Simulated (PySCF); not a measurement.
**SVWN5/def2-SVP run of CH5BClNSi (SMILES Cl[SiH2]B1CN1)**

What is the vertical ionisation energy of CH5BClNSi at SVWN5/def2-SVP? The job is set up through a Python script.

The calculation is run with PySCF 2.14.0.

### 1 The system as given

CH5BClNSi has 10 atoms, charge 0, and is taken as a singlet. As SMILES, `Cl[SiH2]B1CN1`. The coordinates come from a PBE0-D4/def2-TZVP relaxation. This is one conformer, not always the lowest.

Bond lengths: Cl1–Si2 2.066 Å, Si2–B3 1.984 Å, B3–C4 1.572 Å, B3–N5 1.343 Å, C4–N5 1.458 Å, Si2–H6 1.485 Å, Si2–H7 1.484 Å, C4–H8 1.089 Å, C4–H9 1.089 Å, N5–H10 1.003 Å. Some angles: Cl1–Si2–B3 108.7°, Si2–B3–C4 154.0°, Si2–B3–N5 146.6°, C4–B3–N5 59.4°, B3–C4–N5 52.5°, B3–N5–C4 68.1°, Cl1–Si2–H6 107.7°, Cl1–Si2–H7 107.1°, B3–Si2–H6 110.8°, B3–Si2–H7 113.6°.

### 2 The energy at SVWN5/def2-SVP

The input, calc.py:

```python
from pyscf import gto, dft

mol = gto.Mole()
mol.atom = '''
Cl  -2.381800   1.619200  -1.070000
Si  -0.539200   1.706100  -0.140500
B    0.179300  -0.136900   0.017800
C    0.082800  -1.664900   0.373000
N    1.240900  -0.943600  -0.141600
H   -0.738000   2.312500   1.200700
H    0.316200   2.609800  -0.950000
H   -0.399000  -2.366300  -0.305900
H    0.136600  -2.009000   1.404500
H    2.185400  -1.177900  -0.384900
'''
mol.charge = 0
mol.verbose = 3
mol.basis = 'def2-svp'
mol.max_memory = 1860
mol.build()

mf = dft.RKS(mol)
mf.xc = 'svwn'
mf.grids.level = 5
mf.conv_tol = 1e-10
mf.kernel()
if not mf.converged:
    mf = mf.newton().run(mf.mo_coeff, mf.mo_occ)

e_tot = mf.e_tot
print('E(%s) = %.9f' % ('SVWN5', e_tot))
```

The run is started by

```sh
$ OMP_NUM_THREADS=1 python calc.py
```

The log of the run:

```text
converged SCF energy = -866.355054125856
E(SVWN5) = -866.355054126
```

Run time: 17 s. Hardware: 1 thread of Arm Neoverse V2, shared host; peak memory 0.37 GiB.

### 3 The doublet cation, same level

The input, job.py:

```python
from pyscf import gto, dft

mol = gto.Mole()
mol.atom = [
    ('Cl', (-2.381800, 1.619200, -1.070000)),
    ('Si', (-0.539200, 1.706100, -0.140500)),
    ('B', (0.179300, -0.136900, 0.017800)),
    ('C', (0.082800, -1.664900, 0.373000)),
    ('N', (1.240900, -0.943600, -0.141600)),
    ('H', (-0.738000, 2.312500, 1.200700)),
    ('H', (0.316200, 2.609800, -0.950000)),
    ('H', (-0.399000, -2.366300, -0.305900)),
    ('H', (0.136600, -2.009000, 1.404500)),
    ('H', (2.185400, -1.177900, -0.384900)),
]
mol.basis = 'def2-svp'
mol.max_memory = 1860
mol.spin = 1
mol.charge = 1
mol.verbose = 3
mol.build()

ks = dft.UKS(mol, xc='svwn')
ks.conv_tol = 1e-10
ks.grids.level = 5
ks.kernel()
if not ks.converged:
    ks = ks.newton().run(ks.mo_coeff, ks.mo_occ)

e_tot = ks.e_tot
print('E = %.10f Eh' % e_tot)
```

The run is started by

```sh
$ OMP_NUM_THREADS=1 python job.py
```

The log of the run:

```text
WARN: HOMO -0.453815969200069 >= LUMO -0.453262624151443

WARN: HOMO -0.455167944794921 >= LUMO -0.454403671767066

WARN: HOMO -0.455314652569368 >= LUMO -0.454420631328503

WARN: HOMO -0.455803324920215 >= LUMO -0.455233445871879

WARN: HOMO -0.455918032284818 >= LUMO -0.455190286966226

WARN: HOMO -0.455802940404927 >= LUMO -0.455409677371642

WARN: HOMO -0.455916681724024 >= LUMO -0.455440870144354

WARN: HOMO -0.455950436445529 >= LUMO -0.455514303472166

WARN: HOMO -0.455962708028293 >= LUMO -0.455474236930658

WARN: HOMO -0.45593549586705 >= LUMO -0.455453471252284

WARN: HOMO -0.455952739902561 >= LUMO -0.455487444073385

WARN: HOMO -0.455910248825497 >= LUMO -0.455506693712407

WARN: HOMO -0.455903318168095 >= LUMO -0.455526094884693

WARN: HOMO -0.45589867582263 >= LUMO -0.455533175913855

WARN: HOMO -0.455900212990263 >= LUMO -0.455531712586429

WARN: HOMO -0.455902297377736 >= LUMO -0.455536894319013

WARN: HOMO -0.455906372470809 >= LUMO -0.455539679550553

WARN: HOMO -0.455906342114589 >= LUMO -0.455539682961481

WARN: HOMO -0.455905950405668 >= LUMO -0.455539675237069

WARN: HOMO -0.455906510417117 >= LUMO -0.455539885011097

WARN: HOMO -0.455906487538162 >= LUMO -0.455539819998296

WARN: HOMO -0.455906532684837 >= LUMO -0.455539740978294

SCF not converged.
SCF energy = -866.004810519565 after 50 cycles  <S^2> = 0.75129407  2S+1 = 2.0012937

WARN: HOMO -0.455895973737701 >= LUMO -0.455536452341262

converged SCF energy = -866.004810557079  <S^2> = 0.75129401  2S+1 = 2.0012936
E = -866.0048105571 Eh
```

Wall time 92 s (1 thread of Arm Neoverse V2, shared host); peak memory 0.39 GiB.

### 4 Outcome

Level: SVWN5/def2-SVP.

| quantity | value |
| --- | --- |
| singlet CH5BClNSi: total energy | -866.35505 Eh |
| singlet CH5BClNSi: dipole moment | 3.04 D |
| singlet CH5BClNSi: HOMO energy | -6.65 eV |
| singlet CH5BClNSi: LUMO energy | -1.95 eV |
| singlet CH5BClNSi: HOMO–LUMO gap | 4.70 eV |
| doublet cation: total energy | -866.00481 Eh |
| doublet cation: HOMO energy (highest over α and β) | -12.41 eV |
| doublet cation: LUMO energy (lowest over α and β) | -12.40 eV |
| doublet cation: ⟨S²⟩ | 0.751 |
| vertical ionisation energy (to the doublet cation) | 9.531 eV |

**Reading.** The vertical ionisation energy comes to 9.53 eV (220 kcal/mol). The negative HOMO energy of the first species, 6.65 eV, lies 2.89 eV below that difference.
